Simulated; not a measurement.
# Sc3Cr: one candidate structure, part 2 of 2

Where does Sc3Cr go from the start given, Cu3Au (L1_2) type (Pm-3m, No. 221)?

DFT PBE, scalar-relativistic, plane waves, PAW. Earlier steps stand in the parts before.

### Step 4. Full relaxation (candidate A)

File input.yaml:

```yaml
crystal:
  lattice:
    - [4.4351378221, 0.0, 0.0]
    - [0.0, 4.4351378221, 0.0]
    - [0.0, 0.0, 4.4351378221]
  atoms:
    - { symbol: Sc, position: [0.0, 0.5, 0.5] }
    - { symbol: Sc, position: [0.5, 0.0, 0.5] }
    - { symbol: Sc, position: [0.5, 0.5, 0.0] }
    - { symbol: Cr, position: [0.0, 0.0, 0.0], spin: 3.84 }
basis:
  ecutwfc: 420
kpoints:
  mp_grid: { grid: [10, 10, 10] }
hamiltonian:
  xc: pbe
scf:
  occupations: { method: gaussian, width: 0.1 }
output:
  forces: true
  stress: true
  eigenvalues: true
  populations: true
magnetization:
  spin_polarized: true
relax:
  adjacent_minimum: "off"
  f_tol: 0.01
  max_steps: 80
  cell: { stress_tol: 0.05 }
```

Started as:

```console
dft run input.yaml --threads 1 --pin off --max-ram 2560MiB --backend cpu --events-out ev --progress --plain --runs-dir out
```

Output:

```text
Warning: RAYON_NUM_THREADS=1 ignored (pool sized by the plan → 1); use --threads N
Engine: dft, aarch64-unknown-linux-gnu
Pseudopotentials: kind: paw
Pseudopotential: Sc, paw, valence charge 11, recommended cutoff 420 eV (normal), Sc.paw
Pseudopotential: Cr, paw, valence charge 14, recommended cutoff 420 eV (normal), Cr.paw
Functional definition: PBE
  parameter kappa = 0.804
  parameter beta = 0.06672455060314922
  exchange = pbe_x(kappa = kappa, mu = beta*pi^2/3)
  correlation = pbe_c(beta = beta)
Crystal: 4 atoms, lattice volume = 87.241 Å³
Basis set: ecut = 420 eV, 1743 PW (Γ), exchange–correlation on 60×60×60 points (8 copies of the dense FFT grid, shifted against one another)
Bands: 31, of which v1, the nominal top of the filled ones, is band 24 counted from 1 (23 counted from 0)
Symmetry: 48 space group operations
Space group: Pm-3m (ITA 221), of the structure as read, at distance tolerance 4.4e-5 Å
Magnetic group: BNS 221.92 (UNI 1594), of the structure as read, at distance tolerance 4.4e-5 Å
k-points: 56 of 1000
Non-local potential: Sc, projectors of the file, l = 0: 3, l = 1: 2, l = 2: 3, l = 3: 1
Non-local potential: Cr, projectors of the file, l = 0: 3, l = 1: 2, l = 2: 3, l = 3: 1
PAW form: soft (Blöchl's): semilocal exchange-correlation on the pseudo side does not see the compensation charge
PAW one-centre angular grid: Sc, 590 points (default); XC on 64 Gauss nodes
PAW one-centre angular grid: Cr, 590 points (default); XC on 64 Gauss nodes
Initial density: superposition of atomic densities (chi_scale 0.1, normalization cell)
Starting moments: Σ|m| = 3.84 μB on 1 of 4 sites
Initial wavefunctions: pseudopotential atomic-orbital guess
Functional: x = pbe(κ = 0.804, μ = 0.2195149727645171), c = pbe(β = 0.06672455060314922)
SCF iter   1: F=—  HF=-9782.662979 eV  |F-HF|=—  |Δ(HF+E_count)|=         —  Δρ=7.36e-2 (↑7.36e-2 ↓2.69e-2)  dr2=1.17e1  dr2_m=4.79e-1  M=3.129 μB ∫|m|=3.899 μB  β_m=0.30  ethr=3.10e-3  ⟨swp⟩=3.9  Hψ=11055  notcnv=0
Mixer restart at iter 1: flushing history
preconditioner: auto → Kerker (q_TF=auto, 2.461 Å⁻¹)  [metal: Δε(μ)=0.009 eV  Ē_g=3.018 eV  σ=0.100 eV  W_gap=0.05  n_scr=26 (ndim 8)  ℏωp=15.4 eV  f_vac=0.000  D(μ)=7.51/eV (n_scr^D=80)]
spin=Collinear: Kerker preconditioning applied to the charge; magnetization (m = ρ↑ − ρ↓) channel mixes plain (no charge-response kernel on spin).
SCF iter   2: F=—  HF=-9784.349927 eV  |F-HF|=—  |Δ(HF+E_count)|=    1.69e0  Δρ=1.54e-2 (↑1.54e-2 ↓1.21e-2)  dr2=8.64e-1  dr2_m=1.74e-2  M=3.217 μB ∫|m|=4.132 μB  β_m=0.33  ethr=3.10e-3  ⟨swp⟩=3.1  Hψ=8095  notcnv=0  defer=175
SCF iter   3: F=—  HF=-9784.242291 eV  |F-HF|=—  |Δ(HF+E_count)|=   1.08e-1  Δρ=1.05e-2 (↑1.05e-2 ↓8.24e-3)  dr2=2.99e-1  dr2_m=1.76e-2  M=3.122 μB ∫|m|=4.229 μB  β_m=0.61  ethr=1.84e-3  ⟨swp⟩=2.1  Hψ=4618  notcnv=0  defer=177
SCF iter   4: F=—  HF=-9784.166595 eV  |F-HF|=—  |Δ(HF+E_count)|=         —  Δρ=6.75e-3 (↑6.75e-3 ↓2.25e-3)  dr2=4.17e-2  dr2_m=9.99e-3  M=2.851 μB ∫|m|=4.486 μB  β_m=0.61  ethr=6.36e-4  ⟨swp⟩=2.6  Hψ=5621  notcnv=0  defer=185
Mixer restart at iter 4: flushing history
SCF iter   5: F=—  HF=-9784.201354 eV  |F-HF|=—  |Δ(HF+E_count)|=   3.48e-2  Δρ=2.19e-3 (↑2.17e-3 ↓2.19e-3)  dr2=2.78e-3  dr2_m=3.14e-3  M=2.688 μB ∫|m|=4.548 μB  β_m=0.65  ethr=8.87e-5  ⟨swp⟩=2.3  Hψ=6590  notcnv=0  defer=188
SCF iter   6: F=—  HF=-9784.204533 eV  |F-HF|=—  |Δ(HF+E_count)|=   3.18e-3  Δρ=3.14e-3 (↑3.14e-3 ↓1.52e-3)  dr2=9.02e-3  dr2_m=3.04e-3  M=2.590 μB ∫|m|=4.627 μB  β_m=0.65  ethr=5.91e-6  ⟨swp⟩=2.0  Hψ=6631  notcnv=0  defer=179
SCF iter   7: F=—  HF=-9784.211437 eV  |F-HF|=—  |Δ(HF+E_count)|=   6.90e-3  Δρ=1.59e-3 (↑1.59e-3 ↓1.13e-3)  dr2=3.70e-3  dr2_m=6.58e-4  M=2.339 μB ∫|m|=4.774 μB  β_m=0.82  ethr=5.91e-6  ⟨swp⟩=2.5  Hψ=6906  notcnv=0  defer=178
SCF iter   8: F=—  HF=-9784.214633 eV  |F-HF|=—  |Δ(HF+E_count)|=   3.20e-3  Δρ=7.75e-4 (↑7.75e-4 ↓4.76e-4)  dr2=6.50e-4  dr2_m=2.09e-4  M=2.289 μB ∫|m|=4.802 μB  β_m=0.89  ethr=5.91e-6  ⟨swp⟩=2.1  Hψ=4602  notcnv=0  defer=170
SCF iter   9: F=—  HF=-9784.215121 eV  |F-HF|=—  |Δ(HF+E_count)|=   4.88e-4  Δρ=1.44e-4 (↑1.44e-4 ↓1.09e-4)  dr2=4.29e-5  dr2_m=6.07e-6  M=2.235 μB ∫|m|=4.836 μB  β_m=0.94  ethr=1.38e-6  ⟨swp⟩=2.0  Hψ=4455  notcnv=0  defer=170
SCF iter  10: F=—  HF=-9784.215164 eV  |F-HF|=—  |Δ(HF+E_count)|=   4.38e-5  Δρ=1.05e-4 (↑1.05e-4 ↓6.41e-5)  dr2=2.97e-5  dr2_m=1.05e-6  M=2.225 μB ∫|m|=4.842 μB  β_m=0.97  ethr=9.12e-8  ⟨swp⟩=2.1  Hψ=4336  notcnv=0  defer=170
SCF iter  11: F=—  HF=-9784.215171 eV  |F-HF|=—  |Δ(HF+E_count)|=   6.29e-6  Δρ=2.12e-5 (↑1.67e-5 ↓2.12e-5)  dr2=3.09e-7  dr2_m=2.00e-7  M=2.222 μB ∫|m|=4.843 μB  β_m=0.87  ethr=6.33e-8  ⟨swp⟩=2.0  Hψ=4275  notcnv=0  defer=170
SCF iter  12: F=—  HF=-9784.215171 eV  |F-HF|=—  |Δ(HF+E_count)|=   5.17e-7  Δρ=8.07e-6 (↑8.07e-6 ↓4.13e-6)  dr2=6.03e-8  dr2_m=2.45e-8  M=2.220 μB ∫|m|=4.844 μB  β_m=0.93  ethr=6.58e-10  ⟨swp⟩=2.1  Hψ=5748  notcnv=0  defer=170
iter 13 did not close the SCF: its close was put off until two iterations running show no level that it waits for move by more than its bar (scf_convergence_deferred on its scf_iter line)
SCF iter  13: F=-9784.215171 eV  HF=-9784.215171 eV  |F-HF|=5.01e-9  |Δ(HF+E_count)|=   1.22e-8  Δρ=1.61e-6 (↑1.61e-6 ↓1.40e-6)  dr2=6.37e-9  dr2_m=8.39e-10  M=2.220 μB ∫|m|=4.844 μB  β_m=0.95  ethr=1.28e-10  ⟨swp⟩=6.1  Hψ=11472  notcnv=0
iter 14 did not close the SCF: its close was put off until two iterations running show no level that it waits for move by more than its bar (scf_convergence_deferred on its scf_iter line)
SCF iter  14: F=-9784.215171 eV  HF=-9784.215171 eV  |F-HF|=1.45e-9  |Δ(HF+E_count)|=   1.36e-9  Δρ=8.60e-7 (↑8.60e-7 ↓3.48e-7)  dr2=1.59e-9  dr2_m=1.13e-10  M=2.219 μB ∫|m|=4.844 μB  β_m=0.98  ethr=1.36e-11  ⟨swp⟩=1.0  Hψ=8224  notcnv=0
SCF iter  15: F=-9784.215171 eV  HF=-9784.215171 eV  |F-HF|=3.07e-10  |Δ(HF+E_count)|=  3.27e-11  Δρ=3.86e-7 (↑3.86e-7 ↓1.35e-7)  dr2=3.37e-10  dr2_m=1.45e-11  M=2.219 μB ∫|m|=4.844 μB  ethr=3.39e-12  ⟨swp⟩=1.0  Hψ=7397  notcnv=0
SCF 1 converged in 15 iterations: F = -9784.215171 eV  dr2 = 3.37e-10
relax step   1: F+E_penalty+E_count = -9784.21517112 eV  Δ(F+E_penalty+E_count) = +0.000e0 eV  max|allowed force component| = 3.422e-29 eV/Å  Δτ_max = 0.0000 Å  P = -0.385 GPa  Ω = 87.241 Å³  (15 SCF iters, dr2 threshold 1.00e-7 eV, accepted)
[... 20 lines left out ...]
relax step   2: F+E_penalty+E_count = -9784.21596695 eV  Δ(F+E_penalty+E_count) = -7.958e-4 eV  max|allowed force component| = 7.231e-30 eV/Å  Δτ_max = 0.0000 Å  P = +0.124 GPa  Ω = 86.442 Å³  energy of the carried Pulay correction = +1.378e-4 eV  (10 SCF iters, dr2 threshold 3.71e-7 eV, accepted)
[... 13 lines left out ...]
relax step   3: F+E_penalty+E_count = -9784.21600808 eV  Δ(F+E_penalty+E_count) = -4.114e-5 eV  max|allowed force component| = 1.338e-29 eV/Å  Δτ_max = 0.0000 Å  P = -0.001 GPa  Ω = 86.636 Å³  energy of the carried Pulay correction = +1.043e-4 eV  (9 SCF iters, dr2 threshold 3.87e-8 eV, accepted)
[... 12 lines left out ...]
relax step   4: F+E_penalty+E_count = -9784.21590588 eV  Δ(F+E_penalty+E_count) = +1.022e-4 eV  max|allowed force component| = 5.736e-30 eV/Å  Δτ_max = 0.0000 Å  P = -0.001 GPa  Ω = 86.636 Å³  stress off target by 1.18e-3 GPa  SCF on the basis re-selected at this cell (its energy is not comparable with the rows above)  (9 SCF iters)
basis re-selected at this cell: Δ(F+E_penalty+E_count) = +1.022e-4 eV, ΔP = -0.000 GPa vs the last step (what re-selecting the basis moved, of the pressure what is left beyond the Pulay correction that the steps carried, after the strain that the cell walked since its last selection, with what the two solves' SCF thresholds leave and, on support functions, any second-order correction that the steps lacked; it is no measure of the basis error at this ecutwfc). This SCF's stress stands 1.18e-3 GPa from its target on what of the cell is left free (relax.cell.stress_tol is 5.00e-2 GPa) and its largest allowed force component is 5.74e-30 eV/Å (relax.f_tol is 1.00e-2 eV/Å): within both
SCF converged after 9 iterations
Magnetization: 2.2133 μB (24.6066 up, 22.3934 down)
Absolute magnetization: 4.8170 μB (∫|ρ↑−ρ↓|, with the PAW one-centre terms)
Spin contamination: 1.1879 ħ² per cell (⟨S²⟩ above its minimum at these occupations)
Per-site moments (μB) at R_I (Å): [(-0.32500335467436625, 1.2906490514019862), (-0.3250033546743663, 1.2906490514019862), (-0.3250033546743667, 1.2906490514019862), (3.331812740511887, 1.2906490514019862)]
Free energy (F): -9784.215906 eV
Harris-Foulkes:  -9784.215906 eV  (|F-HF|=7.28e-12)
Internal energy: -9784.186973 eV  (E = F + TS)
E sigma→0 (E₀):  -9784.201439 eV
Entropy (-TS):   -0.028933 eV (-7.233 meV/atom)
Fermi energy:    10.480674 eV
--- Per-component energies (eV) ---
  E_band       = -723.238843
  E_kinetic    = 1123.455122
  E_local      = -4137.203363  (includes V_loc(G=0)·N_el)
  E_nonlocal   = 333.811504
  E_hartree    = 1556.362198
  E_xc         = -450.553178
  E_vxc        = -562.680290  (∫ρ·V_xc dr)
  E_paw        = -4065.414897  (= ΣΔE_a)
  E_vpaw       = -593.346537  (= ΣTr[D̂ρ^β])
  E_aug_tail   = 0.000401  (compensation charges beyond the density's cutoff)
  E_ewald      = -4144.644759
  E_smearing   = -0.028933  (= −TS)
  E_closure    = 0.000000  (closes the sum)
  Σ components = -9784.215906   (vs F -9784.215906, Δ=0.00e0)
--- Forces (eV/Å), atoms counted from 1 ---
  atom   1  Sc     0.00000000    -0.00000000     0.00000000
  atom   2  Sc    -0.00000000    -0.00000000    -0.00000000
  atom   3  Sc    -0.00000000     0.00000000    -0.00000000
  atom   4  Cr     0.00000000    -0.00000000    -0.00000000
  max |Σ_I F_I| component: 7.89e-30 eV/Å
--- Stress (GPa, compression-positive) ---
       -0.001184       0.000000       0.000000
        0.000000      -0.001184       0.000000
        0.000000       0.000000      -0.001184
  P = ⅓ Tr σ = -0.0012 GPa (-0.012 kbar)
--- Band table (eV; the first three rows and the last of 112) ---
  k-point 0 ↑: bands = ["-61.9779", "-38.7180", "-38.6195", "-38.6195", "-33.3305", "-33.3305", "-33.3305", "-17.5029", "-17.5029", "-17.5029", "-17.2607", "-17.2607", "-17.2607", "-17.1161", "-17.1161", "-17.1161", "4.8912", "8.1808", "8.1808", "8.4602", "8.8030", "8.8030", "8.8030", "11.2720", "11.2720", "11.2720", "11.8019", "11.8019", "12.5788", "12.5788", "12.5788"]
[... 3 lines left out ...]
--- Relaxed structure (3 steps of the walk, 3 accepted, 1 SCFs on fresh bases) ---
  F+E_penalty+E_count = -9784.21590588 eV   max|allowed force component| = 5.736e-30 eV/Å   (the final SCF, on the basis selected at the relaxed cell)
  cell:  # Å, volume = 86.6358 Å³
    - [4.4248567097131115, -9.65472693475372e-35, -3.2098832406453924e-34]
    - [-3.234960453462934e-35, 4.4248567097131115, -1.6049416203226965e-35]
    - [-3.0493890786131233e-34, -1.6049416203226965e-35, 4.4248567097131115]
  atoms:
    - { symbol: Sc, position: [2.7140221195291984e-36, 0.5, 0.5] }
    - { symbol: Sc, position: [0.5, -2.0072455259211033e-36, 0.5] }
    - { symbol: Sc, position: [0.5, 0.5, -9.61216167330623e-37] }
    - { symbol: Cr, position: [2.2616850996095825e-36, -5.37150211157677e-37, -5.65421274963282e-38] }
--- Löwdin populations: 4 sites ---
  site symbol       q [e]    m [muB]
     0     Sc     10.8444    -0.4492
     1     Sc     10.8444    -0.4492
     2     Sc     10.8444    -0.4492
     3     Cr     13.9828     3.6167
  spilling = 0.010300 (of n_electrons = 47.000000)
```

It took 93 s on 1 thread of Arm Neoverse V2, shared host; peak memory 0.53 GiB.

Relaxation path:

```csv
step,energy from step 1 (eV/cell),largest force component (eV/Å),pressure (GPa),volume (Å³)
1,0.0000,0.0000,-0.39,87.24
2,-0.0008,0.0000,0.12,86.44
3,-0.0008,0.0000,0.00,86.64
4,-0.0007,0.0000,0.00,86.64
```

Step 1 is the start. Step 4 repeats the geometry before it on a plane-wave basis chosen anew for that cell, so its energy need not be comparable with the rows above.

|  | before | after | change |
| --- | --- | --- | --- |
| a (Å) | 4.435 | 4.425 | -0.2 % |
| b (Å) | 4.435 | 4.425 | -0.2 % |
| c (Å) | 4.435 | 4.425 | -0.2 % |
| volume (Å³/atom) | 21.81 | 21.66 | -0.7 % |
| shortest distance (Å) | 3.136 | 3.129 | -0.2 % |
| space group (0.01 Å) | Pm-3m | Pm-3m | same |

The run keeps the 48 symmetry operations of the start, so it could not have lowered the symmetry.

Per atom:

| atom | moment in the atom's sphere (μB) | Löwdin electrons |
| --- | --- | --- |
| Sc1 | -0.33 | 10.84 |
| Sc2 | -0.33 | 10.84 |
| Sc3 | -0.33 | 10.84 |
| Cr4 | 3.33 | 13.98 |

The Löwdin counts miss 0.48 of the 47 electrons, which the atomic orbitals do not span, so they are no charges.

### Step 5. What came out

The summary covers parts 1 to 2.

Formation energies count from the elements, computed with the same settings in runs not shown here.

Rows marked E are candidates relaxed earlier by the same steps.

```
candidate                               start  space group at the end  atoms  volume (Å³/atom)  energy above the lowest (meV/atom)  gap on the mesh (eV)  formation energy (eV/atom)  largest moment (μB)
       E1   BiF3 (D0_3) type (Fm-3m, No. 225)                   Fm-3m      4             21.39                                 0.0                  0.00                      +0.233                 3.26
        A  Cu3Au (L1_2) type (Pm-3m, No. 221)                   Pm-3m      4             21.66                                11.5                  0.00                      +0.245                 3.33
```

What this shows: The lowest is E1, in Fm-3m; A follows 12 meV/atom higher. Other structures, not tried here, may lie lower. The lowest formation energy here, +0.23 eV/atom, is positive, so the elements lie lower than the structures tried; another structure of the compound can lie lower.
